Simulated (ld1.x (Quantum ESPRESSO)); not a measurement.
# Pseudopotential generation for tellurium: RRKJ, LDA (PW92)

Do these settings give a usable potential? It is generated, then checked for transferability, scattering, ghosts and hardness.

Method: ld1.x (Quantum ESPRESSO) 7.5, LDA (PW92), scalar-relativistic.

### 1 The design

The settings as typed:

```
element                 : tellurium (Te, Z = 52)
type                    : norm-conserving RRKJ (Kleinman–Bylander form)
frozen core             : [Kr] 4d10
valence charge          : 6
reference configuration : 5s2 5p4
partial waves           : 5s (bound): rc 1.70 bohr; 5p (bound): rc 1.85 bohr; 5d channel at 0.25 Ry: rc 1.70 bohr
local potential         : the d channel
core correction         : Bessel-smoothed model core, default radius (core density twice the valence density)
```

An earlier all-electron run gives the scale for the radii.

All-electron outer shells of the reference configuration (LDA (PW92), scalar-relativistic, ld1.x):

```tsv
shell	level (eV)	outermost node (bohr)	outermost maximum (bohr)
4p	-114.20	0.38	0.74
4d	-41.70	0.36	0.81
5s	-15.36	0.91	1.77
5p	-6.11	1.00	2.17
```

### 2 Generation

The input, Te.in:

```
 &input
   title='Te', zed=52., rel=1, dft='PW', iswitch=3,
   config='[Kr] 4d10 5s2 5p4 5d-2',
   nld=3, rlderiv=2.00, eminld=-3.0, emaxld=5.0, deld=0.02
 /
 &inputp
   pseudotype=2, tm=.false., rho0=0.005, lloc=2,
   nlcc=.true., new_core_ps=.true.,
   file_pseudopw='Te.UPF', file_wfcaegen='ae.wfc', file_wfcncgen='nc.wfc', file_beta='beta', file_chi='chi'
 /
3
5S  1  0   2.00   0.00  1.70  1.70  0.0
5P  2  1   4.00   0.00  1.85  1.85  0.0
5D  3  2  -2.00   0.25  1.70  1.70  0.0
 &test
   configts(1)='5s2 5p4'
 /
```

Launch:

```bash
$ ld1.x < Te.in > Te.out
```

Output in Te.out (without the banner and most projector matrices):

```text
     Program LD1 v.7.5
     --------------------------- All-electron run ----------------------------

     Te
     scalar relativistic calculation

     atomic number is 52.00
     dft =PW   lsd =0 sic =0 latt =0  beta=0.20 tr2=1.0E-14
     Exchange-correlation= PW
                           (   1   4   0   0   0   0   0)
     mesh =1245 r(mesh) =  99.36066 a.u. xmin = -7.00 dx = 0.01250
     1 Ry =  13.60569312 eV, c = 137.03599908

     n l     nl                  e(Ry)          e(Ha)          e(eV)
     1 0     1S 1( 2.00)     -2322.0749     -1161.0374    -31593.4379
     2 0     2S 1( 2.00)      -356.1607      -178.0804     -4845.8134
     2 1     2P 1( 6.00)      -319.9065      -159.9533     -4352.5498
     3 0     3S 1( 2.00)       -70.8393       -35.4197      -963.8184
     3 1     3P 1( 6.00)       -59.0535       -29.5268      -803.4642
     4 0     4S 1( 2.00)       -12.0534        -6.0267      -163.9953
     4 1     4P 1( 6.00)        -8.3933        -4.1967      -114.1969
     3 2     3D 1(10.00)       -41.1810       -20.5905      -560.2962
     4 2     4D 1(10.00)        -3.0649        -1.5325       -41.7006
     5 0     5S 1( 2.00)        -1.1288        -0.5644       -15.3576
     5 1     5P 1( 4.00)        -0.4492        -0.2246        -6.1111

     final scf error:  9.6E-15 reached in  36 iterations

     Etot =  -13577.696645 Ry,   -6788.848323 Ha, -184733.973871 eV

     Ekin =   14222.642565 Ry,    7111.321283 Ha,  193508.910144 eV
     Encl =  -32856.295653 Ry,  -16428.147827 Ha, -447032.675818 eV
     Eh   =    5395.634599 Ry,    2697.817299 Ha,   73411.348555 eV
     Exc  =    -339.678156 Ry,    -169.839078 Ha,   -4621.556751 eV

     normalization and overlap integrals

     s(1S/1S) =  1.000000  <r> =   0.0278  <r2> =    0.0010  r(max) =   0.0181
     s(2S/2S) =  1.000000  <r> =   0.1200  <r2> =    0.0170  r(max) =   0.1014
     s(2P/2P) =  1.000000  <r> =   0.1048  <r2> =    0.0134  r(max) =   0.0810
     s(3S/3S) =  1.000000  <r> =   0.3226  <r2> =    0.1190  r(max) =   0.2934
     s(3P/3P) =  1.000000  <r> =   0.3206  <r2> =    0.1192  r(max) =   0.2861
     s(4S/4S) =  1.000000  <r> =   0.7647  <r2> =    0.6613  r(max) =   0.7038
     s(4P/4P) =  1.000000  <r> =   0.8213  <r2> =    0.7700  r(max) =   0.7399
     s(3D/3D) =  1.000000  <r> =   0.2970  <r2> =    0.1045  r(max) =   0.2372
     s(4D/4D) =  1.000000  <r> =   0.9732  <r2> =    1.1146  r(max) =   0.8076
     s(5S/5S) =  1.000000  <r> =   2.0760  <r2> =    4.9007  r(max) =   1.7749
     s(5P/5P) =  1.000000  <r> =   2.6628  <r2> =    8.2316  r(max) =   2.1679

     ------------------------ End of All-electron run ------------------------

     --------------------- Generating NC pseudopotential ---------------------

      Generating local pot.: lloc=2, matching radius rcloc =   1.7000

      Computing core charge for nlcc:

       r > 1.49 : true rho core
      Core charge pseudized with two Bessel functions
      Integrated core pseudo-charge :  16.20

      Wfc   5S  rcut= 1.688  Estimated cut-off energy=       15.17 Ry
      Using 4 Bessel functions for this wfc, rho(0) = 0.005
      This function has    0 nodes for 0 < r <    1.688

      Wfc   5P  rcut= 1.866  Estimated cut-off energy=       49.13 Ry
      This function has    0 nodes for 0 < r <    1.866

     ------------------- End of pseudopotential generation -------------------

     [... the all-electron block is printed once more ...]


     Computing logarithmic derivative in   1.99876
     Computing logarithmic derivative in   1.99876
     Computing the partial wave expansion
     R is outside the sphere for l=    0 j= 0.00
     R is outside the sphere for l=    1 j= 0.00
       no projector for channel:   2

     ---------------------- Testing the pseudopotential ----------------------

     Te
     scalar relativistic calculation

     atomic number is 52.00   valence charge is  6.00
     dft =PW   lsd =0 sic =0 latt =0  beta=0.20 tr2=1.0E-14
     mesh =1245 r(mesh) =  99.36066 xmin = -7.00 dx = 0.01250

     n l     nl             e AE (Ry)        e PS (Ry)    De AE-PS (Ry)
     1 0     5S   1( 2.00)       -1.12876       -1.12877        0.00001
     2 1     5P   1( 4.00)       -0.44916       -0.44916        0.00000

     eps = 2.4E-15  iter =  3

     Etot =  -13577.696645 Ry,   -6788.848323 Ha, -184733.973871 eV
     Etotps =   -47.090826 Ry,     -23.545413 Ha,    -640.703328 eV

     Ekin =       4.725793 Ry,       2.362896 Ha,      64.297683 eV
     Encl =     -19.679472 Ry,      -9.839736 Ha,    -267.752863 eV
     Ehrt =      13.172360 Ry,       6.586180 Ha,     179.219089 eV
     Ecxc =     -35.078513 Ry,     -17.539256 Ha,    -477.267480 eV
     (Ecc =     -30.570511 Ry,     -15.285256 Ha,    -415.932995 eV)
     Epseu=     -10.230993 Ry,      -5.115497 Ha,    -139.199757 eV

     ---------------------- End of pseudopotential test ----------------------
```

Wall time 2.1 s (1 thread of Neoverse-V2, shared host). (Generation and the later configuration tests together.)

Partial waves on a coarse radial grid (AE all-electron, PS pseudo):

| r (bohr) | 5p AE | 5p PS | 5s AE | 5s PS |
| --- | --- | --- | --- | --- |
| 0.093 | -0.0878 | 0.0009 | -0.1651 | 0.0163 |
| 0.185 | 0.1638 | 0.0037 | 0.1872 | 0.0313 |
| 0.278 | 0.1717 | 0.0093 | 0.2330 | 0.0453 |
| 0.370 | 0.0045 | 0.0183 | -0.0046 | 0.0592 |
| 0.463 | -0.1754 | 0.0322 | -0.2559 | 0.0760 |
| 0.555 | -0.2857 | 0.0515 | -0.3884 | 0.0991 |
| 0.648 | -0.3148 | 0.0776 | -0.3914 | 0.1326 |
| 0.740 | -0.2774 | 0.1100 | -0.2984 | 0.1782 |
| 0.833 | -0.1955 | 0.1494 | -0.1488 | 0.2377 |
| 0.925 | -0.0908 | 0.1942 | 0.0206 | 0.3081 |
| 1.018 | 0.0237 | 0.2443 | 0.1903 | 0.3873 |
| 1.110 | 0.1357 | 0.2970 | 0.3432 | 0.4685 |
| 1.203 | 0.2413 | 0.3518 | 0.4757 | 0.5483 |
| 1.295 | 0.3349 | 0.4058 | 0.5825 | 0.6203 |
| 1.388 | 0.4171 | 0.4585 | 0.6660 | 0.6826 |
| 1.480 | 0.4857 | 0.5073 | 0.7264 | 0.7319 |
| 1.573 | 0.5427 | 0.5520 | 0.7675 | 0.7684 |
| 1.665 | 0.5877 | 0.5907 | 0.7912 | 0.7912 |
| 1.758 | 0.6227 | 0.6232 | 0.8007 | 0.8007 |
| 1.850 | 0.6482 | 0.6482 | 0.7985 | 0.7985 |
| 1.943 | 0.6657 | 0.6657 | 0.7868 | 0.7868 |
| 2.035 | 0.6760 | 0.6760 | 0.7679 | 0.7679 |
| 2.128 | 0.6803 | 0.6803 | 0.7431 | 0.7431 |
| 2.220 | 0.6796 | 0.6796 | 0.7146 | 0.7146 |
| 2.313 | 0.6744 | 0.6744 | 0.6828 | 0.6828 |
| 2.405 | 0.6657 | 0.6657 | 0.6496 | 0.6496 |

### 3 Configuration tests

The input, Te.test.in:

```
 &input
   title='Te', zed=52., rel=1, dft='PW', iswitch=2,
   config='[Kr] 4d10 5s2 5p4 5d-2'
 /
 &test
   file_pseudo='Te.UPF', nconf=10,
   configts(1)='5s2 5p4',
   configts(2)='5s2 5p3',
   configts(3)='5s2 5p2',
   configts(4)='5s2 5p1',
   configts(5)='5s2 5p4.3',
   configts(6)='5s1 5p5',
   configts(7)='5s2 5p3.5',
   configts(8)='5s2 5p0',
   configts(9)='5s2 5p4', lsdts(9)=1,
   configts(10)='5s2 5p3', lsdts(10)=1
 /
```

Launch:

```bash
$ ld1.x < Te.test.in > Te.test.out
```

Te.test.out, the pseudopotential blocks, each with the warnings that came before it:

```text
     ---------------------- Testing the pseudopotential ----------------------

     Te
     scalar relativistic calculation

     atomic number is 52.00   valence charge is  6.00
     dft =PW   lsd =0 sic =0 latt =0  beta=0.20 tr2=1.0E-14
     mesh =1245 r(mesh) =  99.36066 xmin = -7.00 dx = 0.01250

     n l     nl             e AE (Ry)        e PS (Ry)    De AE-PS (Ry)
     1 0     5S   1( 2.00)       -1.12876       -1.12877        0.00001
     2 1     5P   1( 4.00)       -0.44916       -0.44916        0.00000

     eps = 7.9E-15  iter = 20

     Etot =  -13577.696645 Ry,   -6788.848323 Ha, -184733.973871 eV
     Etotps =   -47.090825 Ry,     -23.545413 Ha,    -640.703314 eV

     Ekin =       4.725794 Ry,       2.362897 Ha,      64.297697 eV
     Encl =     -19.679472 Ry,      -9.839736 Ha,    -267.752858 eV
     Ehrt =      13.172360 Ry,       6.586180 Ha,     179.219090 eV
     Ecxc =     -35.078513 Ry,     -17.539256 Ha,    -477.267481 eV
     (Ecc =     -30.570511 Ry,     -15.285256 Ha,    -415.932995 eV)
     Epseu=     -10.230994 Ry,      -5.115497 Ha,    -139.199764 eV

     ---------------------- End of pseudopotential test ----------------------

     ---------------------- Testing the pseudopotential ----------------------

     Te
     [...]
     n l     nl             e AE (Ry)        e PS (Ry)    De AE-PS (Ry)
     1 0     5S   1( 2.00)       -1.74434       -1.74513        0.00079
     2 1     5P   1( 3.00)       -1.02096       -1.02135        0.00039

     eps = 4.3E-15  iter = 10

     Etot =  -13576.968285 Ry,   -6788.484143 Ha, -184724.064028 eV
     Etotps =   -46.362142 Ry,     -23.181071 Ha,    -630.789073 eV
     dEtot_ae =       0.728360 Ry
     dEtot_ps =       0.728683 Ry,   Delta E=      -0.000323 Ry

     [...]
     ---------------------- End of pseudopotential test ----------------------

     ---------------------- Testing the pseudopotential ----------------------

     Te
     [...]
     n l     nl             e AE (Ry)        e PS (Ry)    De AE-PS (Ry)
     1 0     5S   1( 2.00)       -2.43060       -2.43368        0.00309
     2 1     5P   1( 2.00)       -1.66013       -1.66202        0.00189

     eps = 3.2E-16  iter =  9

     Etot =  -13575.632948 Ry,   -6787.816474 Ha, -184705.895845 eV
     Etotps =   -45.025437 Ry,     -22.512718 Ha,    -612.602278 eV
     dEtot_ae =       2.063697 Ry
     dEtot_ps =       2.065388 Ry,   Delta E=      -0.001691 Ry

     [...]
     ---------------------- End of pseudopotential test ----------------------

     ---------------------- Testing the pseudopotential ----------------------

     Te
     [...]
     n l     nl             e AE (Ry)        e PS (Ry)    De AE-PS (Ry)
     1 0     5S   1( 2.00)       -3.17060       -3.17842        0.00783  !
     2 1     5P   1( 1.00)       -2.35084       -2.35623        0.00539  !

     eps = 1.1E-16  iter =  7

     Etot =  -13573.631776 Ry,   -6786.815888 Ha, -184678.668514 eV
     Etotps =   -43.020299 Ry,     -21.510150 Ha,    -585.320990 eV
     dEtot_ae =       4.064869 Ry
     dEtot_ps =       4.070526 Ry,   Delta E=      -0.005657 Ry

     [...]
     ---------------------- End of pseudopotential test ----------------------

     ---------------------- Testing the pseudopotential ----------------------

     Te
     [...]
     n l     nl             e AE (Ry)        e PS (Ry)    De AE-PS (Ry)
     1 0     5S   1( 2.00)       -0.96215       -0.96211       -0.00005
     2 1     5P   1( 4.30)       -0.29455       -0.29455       -0.00001

     eps = 5.7E-15  iter = 10

     Etot =  -13577.807945 Ry,   -6788.903973 Ha, -184735.488183 eV
     Etotps =   -47.202150 Ry,     -23.601075 Ha,    -642.217971 eV
     dEtot_ae =      -0.111300 Ry
     dEtot_ps =      -0.111325 Ry,   Delta E=       0.000025 Ry

     [...]
     ---------------------- End of pseudopotential test ----------------------

     ---------------------- Testing the pseudopotential ----------------------

     Te
     [...]
     n l     nl             e AE (Ry)        e PS (Ry)    De AE-PS (Ry)
     1 0     5S   1( 1.00)       -1.18452       -1.18606        0.00153
     2 1     5P   1( 5.00)       -0.48898       -0.48922        0.00025

     eps = 9.5E-15  iter = 22

     Etot =  -13577.009015 Ry,   -6788.504507 Ha, -184724.618185 eV
     Etotps =   -46.402525 Ry,     -23.201262 Ha,    -631.338511 eV
     dEtot_ae =       0.687630 Ry
     dEtot_ps =       0.688300 Ry,   Delta E=      -0.000670 Ry

     [...]
     ---------------------- End of pseudopotential test ----------------------

     ---------------------- Testing the pseudopotential ----------------------

     Te
     [...]
     n l     nl             e AE (Ry)        e PS (Ry)    De AE-PS (Ry)
     1 0     5S   1( 2.00)       -1.42623       -1.42649        0.00026
     2 1     5P   1( 3.50)       -0.72531       -0.72541        0.00010

     eps = 1.8E-15  iter = 14

     Etot =  -13577.403996 Ry,   -6788.701998 Ha, -184729.992182 eV
     Etotps =   -46.798078 Ry,     -23.399039 Ha,    -636.720282 eV
     dEtot_ae =       0.292649 Ry
     dEtot_ps =       0.292747 Ry,   Delta E=      -0.000099 Ry

     [...]
     ---------------------- End of pseudopotential test ----------------------

     BEWARE! Errors in PS-KS equations
     Warning: n=1, l=0 expected 0 nodes, found 1
     Warning: n=2, l=1 expected 0 nodes, found 2
     ---------------------- Testing the pseudopotential ----------------------

     Te
     [...]
     n l     nl             e AE (Ry)        e PS (Ry)    De AE-PS (Ry)
     1 0     5S   1( 2.00)       -3.95217       -4.08672        0.13455  !
     2 1     5P   1( 0.00)       -3.08034       -3.08034        0.00000

     eps = 2.1E-28  iter = 10

     Etot =  -13570.919545 Ry,   -6785.459772 Ha, -184641.766720 eV
     Etotps =   -38.743944 Ry,     -19.371972 Ha,    -527.138207 eV
     dEtot_ae =       6.777101 Ry
     dEtot_ps =       8.346881 Ry,   Delta E=      -1.569781 Ry

     [...]
     ---------------------- End of pseudopotential test ----------------------

     ---------------------- Testing the pseudopotential ----------------------

     Te
     [...]
     n l     nl             e AE (Ry)        e PS (Ry)    De AE-PS (Ry)
     1 0     5S   1( 1.00)       -1.16028       -1.16057        0.00029
     2 1     5P   1( 3.00)       -0.48059       -0.48071        0.00012
     1 0     5S   2( 1.00)       -1.08291       -1.08263       -0.00027
     2 1     5P   2( 1.00)       -0.40448       -0.40434       -0.00014

     eps = 3.3E-15  iter = 18

     Etot =  -13577.734432 Ry,   -6788.867216 Ha, -184734.487990 eV
     Etotps =   -47.128758 Ry,     -23.564379 Ha,    -641.219423 eV
     dEtot_ae =      -0.037787 Ry
     dEtot_ps =      -0.037933 Ry,   Delta E=       0.000146 Ry

     [...]
     ---------------------- End of pseudopotential test ----------------------

     ---------------------- Testing the pseudopotential ----------------------

     Te
     [...]
     n l     nl             e AE (Ry)        e PS (Ry)    De AE-PS (Ry)
     1 0     5S   1( 1.00)       -1.79460       -1.79596        0.00136
     2 1     5P   1( 3.00)       -1.07238       -1.07305        0.00066
     1 0     5S   2( 1.00)       -1.65829       -1.65897        0.00068
     2 1     5P   2( 0.00)       -0.93335       -0.93378        0.00043

     eps = 2.7E-15  iter =  9

     Etot =  -13577.070532 Ry,   -6788.535266 Ha, -184725.455170 eV
     Etotps =   -46.464650 Ry,     -23.232325 Ha,    -632.183768 eV
     dEtot_ae =       0.626113 Ry
     dEtot_ps =       0.626175 Ry,   Delta E=      -0.000062 Ry

     [...]
     ---------------------- End of pseudopotential test ----------------------
```

1 test gave no usable energy difference (5s2 5p0).

Energies count from the reference configuration 5s2 5p4; the error is all-electron less pseudo. Spin-polarised rows fill open shells by Hund's rule and count from the unpolarised reference. The frozen-core shift comes from a second all-electron run, not shown, with the core orbitals held at their reference shape; it is that run's ΔE less the relaxed one.

```tsv
valence configuration	charge	ΔE all-electron (eV)	error AE − PS (meV)	frozen-core shift (meV)
5s2 5p3	+1	9.910	-4.4	+7.0
5s2 5p2	+2	28.078	-23	+42
5s2 5p1	+3	55.305	-77	+145
5s2 5p4.3	-0.3	-1.514	+0.3	-0.1
5s1 5p5	0	9.356	-9.1	+7.6
5s2 5p3.5	+0.5	3.982	-1.3	+1.7
5s2 5p4 (spin-polarised)	0	-0.514	+2.0	+4.0
5s2 5p3 (spin-polarised)	+1	8.519	-0.8	+20
```

### 4 Scattering by logarithmic derivatives

Taken from the files of the generation run. The phase is arctan(r·u′/u) with u = r·R, unwrapped, with energies in Ry. A pole is an energy at which the radial function vanishes at the test radius. The pseudo phase is shifted by a multiple of π to meet the all-electron one at the reference energy. Levels narrower than the energy grid can be missing from the poles. The last column is the largest difference on the grid between −1 and +1 Ry.

| channel | radius (bohr) | reference (Ry) | poles AE | poles PS | window around the reference with phases within 0.05 rad (Ry) | largest difference near zero (rad) |
| --- | --- | --- | --- | --- | --- | --- |
| s | 2.00 | -1.13 | 2.50 | 1.07, 3.12 | below 0.8 | 0.048 |
| p | 2.00 | -0.45 | 4.46 | 4.21 | the whole range | 0.009 |
| d | 2.00 | 0.25 | -2.82 | 0.52 | -1.1 to 0.4 | 3.047 |

Phases (rad) along the scan:

```csv
E (Ry),d AE,d PS,s AE,s PS
-3.00,-1.402,-1.829,1.041,1.038
-2.52,-1.684,-1.843,0.897,0.893
-2.04,-1.761,-1.859,0.631,0.628
-1.56,-1.809,-1.878,0.123,0.121
-1.08,-1.851,-1.900,-0.544,-0.544
-0.60,-1.896,-1.927,-0.985,-0.987
-0.12,-1.950,-1.962,-1.213,-1.221
0.36,-2.021,-2.027,-1.342,-1.359
0.84,-2.123,-5.170,-1.423,-1.471
1.32,-2.286,-5.242,-1.480,-4.187
1.80,-2.566,-5.329,-1.523,-4.603
2.28,-3.044,-5.447,-1.557,-4.657
2.76,-3.619,-5.615,-1.586,-4.692
3.24,-4.027,-5.856,-1.611,-4.719
3.72,-4.258,-6.180,-1.635,-4.742
4.20,-4.395,-6.545,-1.657,-4.762
4.68,-4.484,-6.869,-1.680,-4.781
```

### 5 Cutoff and ghost test in a Bessel basis

This step uses the generator's waves and projectors in a separate script. Basis: spherical Bessel functions vanishing at 20 bohr, q² up to the cutoff; potential fixed at the reference.

All-electron valence levels (Ry): 5s -1.1288, 5p -0.4492. The lowest levels of each channel (Ry) by cutoff; the last column sums, over occupied levels, occupation times the distance from the level at 400 Ry. A positive value at high cutoff is not a bound level.

| cutoff (Ry) | s #1 | s #2 | p #1 | p #2 | d #1 | f #1 | Σ f·Δε (mRy) |
| --- | --- | --- | --- | --- | --- | --- | --- |
| 8 | -7.3924 | -1.0507 | -0.4376 | 0.0284 | 0.0591 | 0.1139 | 203.2 |
| 12 | -16.4499 | -1.1102 | -0.4457 | 0.0281 | 0.0585 | 0.1139 | 51.8 |
| 15 | -21.7745 | -1.1110 | -0.4489 | 0.0279 | 0.0583 | 0.1139 | 37.5 |
| 21 | -33.7974 | -1.1161 | -0.4496 | 0.0279 | 0.0583 | 0.1139 | 26.7 |
| 30 | -41.3418 | -1.1244 | -3.1111 | -0.4491 | 0.0582 | 0.1139 | 10.0 |
| 40 | -45.9607 | -1.1282 | -10.3133 | -0.4492 | 0.0581 | 0.1139 | 1.7 |
| 45 | -46.9637 | -1.1285 | -13.7174 | -0.4493 | 0.0581 | 0.1139 | 0.9 |
| 55 | -48.8557 | -1.1288 | -17.2648 | -0.4493 | 0.0580 | 0.1139 | 0.2 |
| 400 | -50.8551 | -1.1289 | -25.0755 | -0.4493 | 0.0579 | 0.1139 | 0.0 |

The sum stays within 10 mRy from 30 Ry and within 1 mRy from 45 Ry. The sum leaves out empty levels, which can need more. Ghost test: ghost states, bound below the all-electron valence or empty levels of the same l: s at -691.9 eV, p at -341.2 eV.

### 6 Results

| quantity | value |
| --- | --- |
| cutoffs for 10 and 1 mRy, occupied levels | 30 Ry and 45 Ry |
| bound ghosts | s at -691.92 eV, p at -341.17 eV |
| largest test error (AE − PS), unpolarised tests | -77 meV, for 5s2 5p1 (1 test unsolved) |
| largest phase difference near zero energy, channels read | 3.047 rad |

What this shows: It has a bound ghost (s, p), a state that the atom doesn't have, and that rules the file out. The worst unpolarised test, 5s2 5p1, is off by 77 meV on 55.3 eV; by total energies transferability rates as fair where solved. That test lies far up in energy; among those under 40 eV, nearer to bonding, the largest error is 23 meV. Of the tests 1 gave no usable energy difference, which is a warning in itself. The potential is soft on the atom at that tolerance: the looser tolerance needs 30 Ry. The slowest occupied level is 5s: taken alone it needs 40 Ry to come within 1 mRy, against 15 Ry for 5p. Near zero energy the largest phase difference among the channels read is 3.05 rad, in the d channel. A step near π is an extra or missing state, not a misfit of shape. The pseudo curves have poles with no partner nearby in the atom's: s at 1.07 Ry, d at 0.52 Ry. At positive energy that is a spurious or a displaced resonance. These are tests on the free atom; a crystal test is still owed.
